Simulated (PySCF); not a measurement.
# C₁₄H₁₄O₂Ti (triplet): open-shell or spin-flip excitations

What do calculations give for the open-shell or spin-flip excitations of C₁₄H₁₄O₂Ti (triplet) (`CC(=O)[c-]12->[Ti+2]3456789(<-[cH]([cH]->3[cH]->41)[cH]->52)<-[cH]1[cH]->6[cH]->7[c-]->8(C(C)=O)[cH]->91`)?

Programs: PySCF 2.14.0, with routines of our own; each step states its level. All values are computed. Atoms count from 0.

## Step 1: The system as given

31 atoms, charge 0, multiplicity 3; geometry from: GFN1-xTB.

## Step 2: Open-shell or spin-flip excitations: unrestricted TDA CAM-B3LYP/def2-SVP Ti:def2-TZVP

Job settings and geometry (Å):

```
{"job": {"kind": "uabs", "xc": "CAM-B3LYP", "basis": {"default": "def2-SVP", "Ti": "def2-TZVP"}, "nstates": 15, "tda": true, "pol": false}, "charge": 0, "multiplicity": 3}
Ti     0.011120    -0.000190     0.003630
C     -0.590100    -1.104470     1.788700
C     -1.344700    -2.362830     1.950680
C     -0.522820    -3.628300     2.080860
O     -2.550470    -2.374300     2.020430
C     -1.218550     0.186370     1.803180
C     -0.206420     1.169270     1.854410
C      1.057180     0.506440     1.870630
C      0.828800    -0.889290     1.827860
H     -1.189330    -4.485790     2.146160
H      0.140050    -3.741570     1.223890
H      0.084620    -3.572830     2.983610
H     -2.285400     0.345610     1.920730
H     -0.359200     2.232330     2.008850
H      2.016240     0.983630     2.044650
H      1.585370    -1.653450     1.970810
C     -0.008060     1.250070    -1.785840
C     -0.104100     2.713250    -1.959740
C      1.205460     3.462440    -2.094100
O     -1.171450     3.274250    -2.035210
C     -1.156460     0.388430    -1.804590
C     -0.704790    -0.948540    -1.847050
C      0.722020    -0.936180    -1.854990
C      1.156020     0.409970    -1.816720
H      1.003780     4.528870    -2.171280
H      1.844060     3.268540    -1.233390
H      1.724010     3.126130    -2.991270
H     -2.178200     0.732610    -1.927150
H     -1.325690    -1.824980    -2.000480
H      1.358230    -1.799330    -2.020840
H      2.178760     0.743870    -1.956420
```

Method: unrestricted TDA CAM-B3LYP/def2-SVP Ti:def2-TZVP, vertical, gas phase, core orbitals frozen in the response.

Launch:

```console
> OMP_NUM_THREADS=4 python excited_run.py task.json out
```

This one command runs all jobs of the session in turn.

The program printed:

```text
coarse grid: 124944 points
cycle   1  E = -1540.6593281058  dE =  4.437e+00  |g| = 8.595e-01  |ddm| = 5.508e+00
cycle   2  E = -1540.1027695012  dE =  5.566e-01  |g| = 1.528e+00  |ddm| = 3.857e+00
cycle   3  E = -1540.9795359737  dE = -8.768e-01  |g| = 1.960e-01  |ddm| = 2.812e+00
cycle   4  E = -1540.9898293922  dE = -1.029e-02  |g| = 1.617e-01  |ddm| = 4.461e-01
cycle   5  E = -1540.9995719320  dE = -9.743e-03  |g| = 4.542e-02  |ddm| = 1.791e-01
cycle   6  E = -1541.0007270139  dE = -1.155e-03  |g| = 1.546e-02  |ddm| = 9.621e-02
cycle   7  E = -1541.0009398779  dE = -2.129e-04  |g| = 6.282e-03  |ddm| = 4.875e-02
cycle   8  E = -1541.0009904285  dE = -5.055e-05  |g| = 2.731e-03  |ddm| = 2.854e-02
cycle   9  E = -1541.0010029208  dE = -1.249e-05  |g| = 1.240e-03  |ddm| = 1.548e-02
cycle  10  E = -1541.0010055095  dE = -2.589e-06  |g| = 5.539e-04  |ddm| = 5.527e-03
final grid: 267792 points
cycle  11  E = -1541.0009878208  dE = -1.058e-06  |g| = 5.444e-04  |ddm| = 4.017e-03
cycle  12  E = -1541.0009883720  dE = -5.513e-07  |g| = 6.889e-04  |ddm| = 2.497e-03
cycle  13  E = -1541.0009887515  dE = -3.795e-07  |g| = 2.738e-04  |ddm| = 1.224e-03
cycle  14  E = -1541.0009891929  dE = -4.414e-07  |g| = 2.817e-04  |ddm| = 1.472e-03
cycle  15  E = -1541.0009899788  dE = -7.860e-07  |g| = 1.945e-04  |ddm| = 3.003e-03
cycle  16  E = -1541.0009902998  dE = -3.210e-07  |g| = 1.698e-04  |ddm| = 1.395e-03
cycle  17  E = -1541.0009909899  dE = -6.901e-07  |g| = 1.476e-04  |ddm| = 3.449e-03
cycle  18  E = -1541.0009916109  dE = -6.210e-07  |g| = 9.461e-05  |ddm| = 4.399e-03
cycle  19  E = -1541.0009919364  dE = -3.254e-07  |g| = 5.057e-05  |ddm| = 4.421e-03
cycle  20  E = -1541.0009919764  dE = -4.002e-08  |g| = 3.187e-05  |ddm| = 1.331e-03
cycle  21  E = -1541.0009919891  dE = -1.268e-08  |g| = 1.728e-05  |ddm| = 8.244e-04
cycle  22  E = -1541.0009919904  dE = -1.328e-09  |g| = 1.562e-05  |ddm| = 1.641e-04
cycle  23  E = -1541.0009919911  dE = -7.376e-10  |g| = 7.270e-06  |ddm| = 1.480e-04
converged SCF energy = -1541.0009919911

<S^2> of the reference = 2.0044 (exact 2.0000)

Excitations
state   eV       nm        f      <S^2>   main configurations
  1   0.3058   4054.4   0.00000   2.005   H-1a->La 0.97  MC
  2   0.3725   3328.4   0.00000   2.005   Ha->La 0.97  MC
  3   2.7832    445.5   0.01037   2.020   H-1a->L+2a 0.53, H-1a->L+6a 0.17, H-1a->L+4a 0.11, Ha->L+5a 0.08  MC
  4   2.8394    436.7   0.00089   2.018   Ha->L+2a 0.46, Ha->L+6a 0.21, H-1a->L+5a 0.11, Ha->L+4a 0.09  MC
  5   3.2036    387.0   0.00005   2.028   H-1a->L+5a 0.54, H-1a->L+1a 0.21, Ha->L+2a 0.11  MC
  6   3.2672    379.5   0.01077   2.019   Ha->L+5a 0.47, Ha->L+1a 0.34, H-1a->L+2a 0.10  MC
  7   3.5325    351.0   0.00028   2.076   H-1a->L+1a 0.61, H-1a->L+5a 0.23  MLCT
  8   3.5587    348.4   0.05107   2.268   Ha->L+1a 0.46, Ha->L+5a 0.30  MLCT
  9   3.6579    338.9   0.00000   3.472   H-2b->Lb 0.31, H-3b->L+3b 0.16, H-3b->L+1b 0.14, H-2b->L+4b 0.09  LC
 10   3.6688    337.9   0.00591   3.311   H-3b->Lb 0.30, H-2b->L+3b 0.14, H-2b->L+1b 0.13, H-3b->L+4b 0.09  LC
 11   3.9105    317.1   0.00030   2.432   H-1b->Lb 0.44, Hb->L+1b 0.19  LC
 12   3.9168    316.5   0.00706   2.134   H-1a->L+6a 0.41, H-1a->L+2a 0.18, Hb->Lb 0.14, H-1a->L+4a 0.10  MLCT
 13   3.9932    310.5   0.06089   2.328   Hb->Lb 0.57, H-1b->L+1b 0.08  LC
 14   4.0301    307.6   0.00180   2.378   H-1b->Lb 0.20, Ha->L+6a 0.14, H-4b->Lb 0.12, H-5a->La 0.11  LMCT
 15   4.1415    299.4   0.02032   2.619   H-1b->L+1b 0.38, H-5b->Lb 0.25, H-3a->La 0.11  LMCT
```

It took 9.1 min on 4 threads of Arm Neoverse V2, shared host; peak memory 3.1 GiB.

Key values:

```csv
quantity,value
⟨S²⟩,2.004
```

Löwdin spin populations:

Ti0 1.64; C1 0.03; C2 0.00; C3 0.00; O4 0.02; C5 0.04; C6 0.02; C7 0.03; C8 0.04; H9 0.00; H10 0.00; H11 0.00; H12 0.00; H13 0.00; H14 0.00; H15 0.00; C16 0.03; C17 0.00; C18 0.00; O19 0.02; C20 0.04; C21 0.02; C22 0.03; C23 0.04; H24 0.00; H25 0.00; H26 0.00; H27 0.00; H28 0.00; H29 0.00; H30 0.00

## Step 3: Open-shell or spin-flip excitations: unrestricted TDDFT revPBE/def2-SVP Ti:def2-TZVP

The job, as its differences from that of step 2:

```diff
@@ -1,2 +1,2 @@
-{"job": {"kind": "uabs", "xc": "CAM-B3LYP", "basis": {"default": "def2-SVP", "Ti": "def2-TZVP"}, "nstates": 15, "tda": true, "pol": false}, "charge": 0, "multiplicity": 3}
+{"job": {"kind": "uabs", "xc": "revPBE", "basis": {"default": "def2-SVP", "Ti": "def2-TZVP"}, "nstates": 6, "tda": false}, "charge": 0, "multiplicity": 3}
 Ti     0.011120    -0.000190     0.003630
```

Method: unrestricted TDDFT revPBE/def2-SVP Ti:def2-TZVP, vertical, gas phase, core orbitals frozen in the response.

The program printed:

```text
coarse grid: 124944 points
cycle   1  E = -1540.6597894128  dE =  2.995e+00  |g| = 9.443e-01  |ddm| = 5.664e+00
cycle   2  E = -1538.1804381091  dE =  2.479e+00  |g| = 2.446e+00  |ddm| = 7.450e+00
cycle   3  E = -1540.6974006420  dE = -2.517e+00  |g| = 8.206e-01  |ddm| = 6.868e+00
cycle   4  E = -1540.9203119345  dE = -2.229e-01  |g| = 5.914e-01  |ddm| = 1.615e+00
cycle   5  E = -1541.0364004430  dE = -1.161e-01  |g| = 2.433e-01  |ddm| = 7.454e-01
cycle   6  E = -1541.0590001636  dE = -2.260e-02  |g| = 9.401e-02  |ddm| = 3.265e-01
cycle   7  E = -1541.0621495586  dE = -3.149e-03  |g| = 4.123e-02  |ddm| = 1.398e-01
cycle   8  E = -1541.0629528402  dE = -8.033e-04  |g| = 1.445e-02  |ddm| = 8.055e-02
cycle   9  E = -1541.0630556094  dE = -1.028e-04  |g| = 2.887e-03  |ddm| = 2.973e-02
cycle  10  E = -1541.0630586630  dE = -3.054e-06  |g| = 1.663e-03  |ddm| = 6.321e-03
final grid: 267792 points
cycle  11  E = -1541.0631050197  dE =  7.067e-06  |g| = 4.132e-03  |ddm| = 1.122e-02
cycle  12  E = -1541.0630114505  dE =  9.357e-05  |g| = 1.447e-02  |ddm| = 2.638e-02
cycle  13  E = -1541.0631040053  dE = -9.255e-05  |g| = 4.715e-03  |ddm| = 2.148e-02
cycle  14  E = -1541.0631140085  dE = -1.000e-05  |g| = 3.682e-04  |ddm| = 5.429e-03
cycle  15  E = -1541.0631140736  dE = -6.506e-08  |g| = 9.580e-05  |ddm| = 7.708e-04
cycle  16  E = -1541.0631140778  dE = -4.185e-09  |g| = 3.940e-05  |ddm| = 2.183e-04
cycle  17  E = -1541.0631140784  dE = -6.953e-10  |g| = 3.277e-05  |ddm| = 1.397e-04
cycle  18  E = -1541.0631140790  dE = -5.302e-10  |g| = 1.213e-05  |ddm| = 8.171e-05
converged SCF energy = -1541.0631140790

Static polarisability (au): isotropic 185.348, principal 155.010 157.744 243.289

<S^2> of the reference = 2.0072 (exact 2.0000)

Excitations
state   eV       nm        f      <S^2>   main configurations
  1   0.4647   2668.0   0.00001   2.006   Ha->La 1.00  MC
  2   0.5408   2292.6   0.00001   2.006   H-1a->La 1.00  MC
  3   2.0422    607.1   0.00314   3.035   H-2a->La 0.97  LMCT
  4   2.0583    602.4   0.00028   3.058   H-3a->La 0.97  LMCT
  5   2.1992    563.8   0.00034   2.011   Ha->L+1a 0.79, H-1a->L+2a 0.20  MLCT
  6   2.2369    554.3   0.00384   2.019   Ha->L+2a 0.91  MLCT
```

Wall time 4.2 min (4 threads of Arm Neoverse V2, shared host); peak memory 2 GiB.

Key values:

```csv
quantity,value
⟨S²⟩,2.007
```

## Step 4: What came out

```
                                                                                                        quantity                        value
lowest and brightest state of nearly pure spin, of 15 (step 2, unrestricted TDA CAM-B3LYP/def2-SVP Ti:def2-TZVP)  0.31 eV; 3.27 eV, f = 0.011
  lowest and brightest state of nearly pure spin, of 6 (step 3, unrestricted TDDFT revPBE/def2-SVP Ti:def2-TZVP)  0.46 eV; 2.24 eV, f = 0.004
```

In words: States whose ⟨S²⟩ lies well above the reference's are mixtures of spin states, an artefact of the unrestricted response, and are left out of the summary. The lowest state of nearly pure spin runs from 0.31 to 0.46 eV over the runs. The geometry comes from tight binding, which is rough for metal atoms, and these values hang on it.
